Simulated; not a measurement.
# Sc2AsP: how the settings move a single-point run

Question: which choices in the input matter for Sc2AsP? The cell is built on a prototype (ordering on rocksalt) and needn't be the phase found in nature.

Program: an electronic-structure code. Level of theory: reference: DFT, PBE, plane waves, PAW. These are calculated values, not measurements.

2 further runs of the same task are left out: 1 for a known fault of the program, 1 that didn't finish.

## (1) The system as given

It takes space group R-3m (No. 166, trigonal). Conventional cell: a = 3.813 Å, b = 3.813 Å, c = 18.719 Å, α = 90.00°, β = 90.00°, γ = 120.00°. P (site symmetry -3m) has 6 Sc at 2.67 Å as nearest neighbours. Around As (site symmetry -3m) lie 6 Sc at 2.73 Å. Sc (site symmetry 3m) has 3 P at 2.67 Å and 3 As at 2.73 Å as nearest neighbours.

As a file:

```
CELL_PARAMETERS angstrom
1.90640 1.10066 6.23972
-1.90640 1.10066 6.23972
0.00000 -2.20133 6.23972
ATOMIC_POSITIONS crystal
P 0.00000 0.00000 0.00000
As 0.50000 0.50000 0.50000
Sc 0.25251 0.25251 0.25251
Sc 0.74749 0.74749 0.74749
```

## (2) Reference

File input.yaml:

```yaml
crystal:
  lattice:
    - [1.9064048305, 1.1006633421, 6.2397243366]
    - [-1.9064048305, 1.1006633421, 6.2397243366]
    - [0.0, -2.2013266842, 6.2397243366]
  atoms:
    - { symbol: P, position: [1.0, 0.0, 0.0] }
    - { symbol: As, position: [0.5, 0.5, 0.5] }
    - { symbol: Sc, position: [0.2525091727, 0.2525091727, 0.2525091727] }
    - { symbol: Sc, position: [0.7474908273, 0.7474908273, 0.7474908273] }
kpoints:
  mp_grid: { grid: [6, 6, 6] }
hamiltonian:
  xc: pbe
scf:
  occupations: { method: fermi_dirac, width: 0.02 }
  n_extra_bands: 5
output:
  forces: true
  stress: true
  eigenvalues: true
  write_density: true
  write_potential: true
  elf: true
  volumetric_format: npy
```

The run is started by

```sh
dft run input.yaml --threads 4 --pin off --max-ram 3686MiB --backend cpu --events-out ev --progress --plain --runs-dir out
```

## (3) Variant: occupations.method cold, occupations.width 0.2

Edit input.yaml of step 2 so:

```diff
@@ -15,3 +15,3 @@
 scf:
-  occupations: { method: fermi_dirac, width: 0.02 }
+  occupations: { method: cold, width: 0.2 }
   n_extra_bands: 5
@@ -21,5 +21 @@
   eigenvalues: true
-  write_density: true
-  write_potential: true
-  elf: true
-  volumetric_format: npy
```

## (4) The same system, input altered

Edit input.yaml of step 2 so:

```diff
@@ -17,2 +17,3 @@
   n_extra_bands: 5
+  max_iter: 59
 output:
@@ -21,5 +22,4 @@
   eigenvalues: true
-  write_density: true
-  write_potential: true
-  elf: true
-  volumetric_format: npy
+magnetization:
+  spin_polarized: true
+  initial_magnetization: 0.5
```

## (6) Variant: mp_grid.grid [3, 3, 3]

Edit input.yaml of step 2 so:

```diff
@@ -11,3 +11,3 @@
 kpoints:
-  mp_grid: { grid: [6, 6, 6] }
+  mp_grid: { grid: [3, 3, 3] }
 hamiltonian:
@@ -21,5 +21 @@
   eigenvalues: true
-  write_density: true
-  write_potential: true
-  elf: true
-  volumetric_format: npy
```

## (7) The same system, input altered

Edit input.yaml of step 2 so:

```diff
@@ -17,2 +17,4 @@
   n_extra_bands: 5
+  convergence: { dr2_threshold: 0.0001 }
+  max_iter: 83
 output:
@@ -21,5 +23 @@
   eigenvalues: true
-  write_density: true
-  write_potential: true
-  elf: true
-  volumetric_format: npy
```

## (9) Changed: occupations.method methfessel_paxton, occupations.width 0.5

Edit input.yaml of step 2 so:

```diff
@@ -15,3 +15,3 @@
 scf:
-  occupations: { method: fermi_dirac, width: 0.02 }
+  occupations: { method: methfessel_paxton, width: 0.5 }
   n_extra_bands: 5
@@ -21,5 +21 @@
   eigenvalues: true
-  write_density: true
-  write_potential: true
-  elf: true
-  volumetric_format: npy
```

## (10) Changed: xc_grid 3

Edit input.yaml of step 2 so:

```diff
@@ -21,5 +21,3 @@
   eigenvalues: true
-  write_density: true
-  write_potential: true
-  elf: true
-  volumetric_format: npy
+basis:
+  xc_grid: 3
```

(Steps that only read results are left out.)

Before running it: what results should come out? Wanted: for each run, ending; energy change; pressure; gap; force.

The runs gave:

```csv
run,ending,energy change,pressure (GPa),gap (eV),force (eV/Å),cycles,time
reference,converged,0,0.1,0.00,0.08,7,1.9 s
"1: occupations.method cold, occupations.width 0.2",converged,+0.5 meV/atom (σ→0),0.1,0.00,0.09,6,1.1 s
"2: spin_polarized true, initial_magnetization 0.5",converged,0.0 meV/atom,0.1,0.00,0.08,12,3.3 s
"3: mp_grid.grid [3, 3, 3]",converged,+52.6 meV/atom,0.6,0.00,0.11,6,0.49 s
4: dr2_threshold 0.0001,converged,0.0 meV/atom,0.1,0.00,0.08,6,1.3 s
"5: occupations.method methfessel_paxton, occupations.width 0.5",converged,0.0 meV/atom (σ→0),0.0,0.00,0.09,7,1.2 s
6: xc_grid 3,converged,0.0 meV/atom,0.1,0.00,0.08,6,1.2 s
```

Times don't compare one to one where runs were asked for different outputs or read a saved state (see the inputs); cycles may leave out searches for a lower state.

Residual by cycle in the longest SCF loop of each run; runs are numbered as in the table. The quantity is the density residual dr2, in eV.

```csv
cycle,reference,run 1,run 2,run 3,run 4,run 5,run 6
1,5.2e-4,4.9e-4,1.69,0.00451,5.1e-4,4.8e-4,5.1e-4
2,1.6e-4,1.7e-4,0.884,0.00174,1.7e-4,2.2e-4,1.7e-4
3,4.1e-5,1.0e-5,0.557,1.3e-4,1.2e-5,2.7e-5,1.2e-5
4,3.3e-6,1.1e-6,0.0425,5.9e-6,9.7e-7,7.3e-6,9.7e-7
5,3.3e-7,1.4e-7,0.00576,2.9e-7,1.7e-7,8.7e-7,1.7e-7
6,5.4e-8,1.7e-8,0.00125,5.6e-8,1.9e-8,1.2e-7,1.9e-8
7,2.4e-9,-,3.1e-4,-,-,1.9e-8,-
8,-,-,3.8e-5,-,-,-,-
9,-,-,2.9e-6,-,-,-,-
10,-,-,1.6e-7,-,-,-,-
11,-,-,2.0e-8,-,-,-,-
12,-,-,1.5e-9,-,-,-,-
```

What this shows: Of the variants the dearest is «spin_polarized true, initial_magnetization 0.5» (3.3 s), the cheapest «mp_grid.grid [3, 3, 3]» (0.49 s), on a shared host.

Cost: 7 timed runs behind this (inputs of 4 atoms) needed 0.49 to 3.3 s of wall time each (median 1.2 s), on 4 threads of Arm Neoverse V1. For example: PBE single point, 1.9 s. The machines were shared with other jobs. The program was a development build.
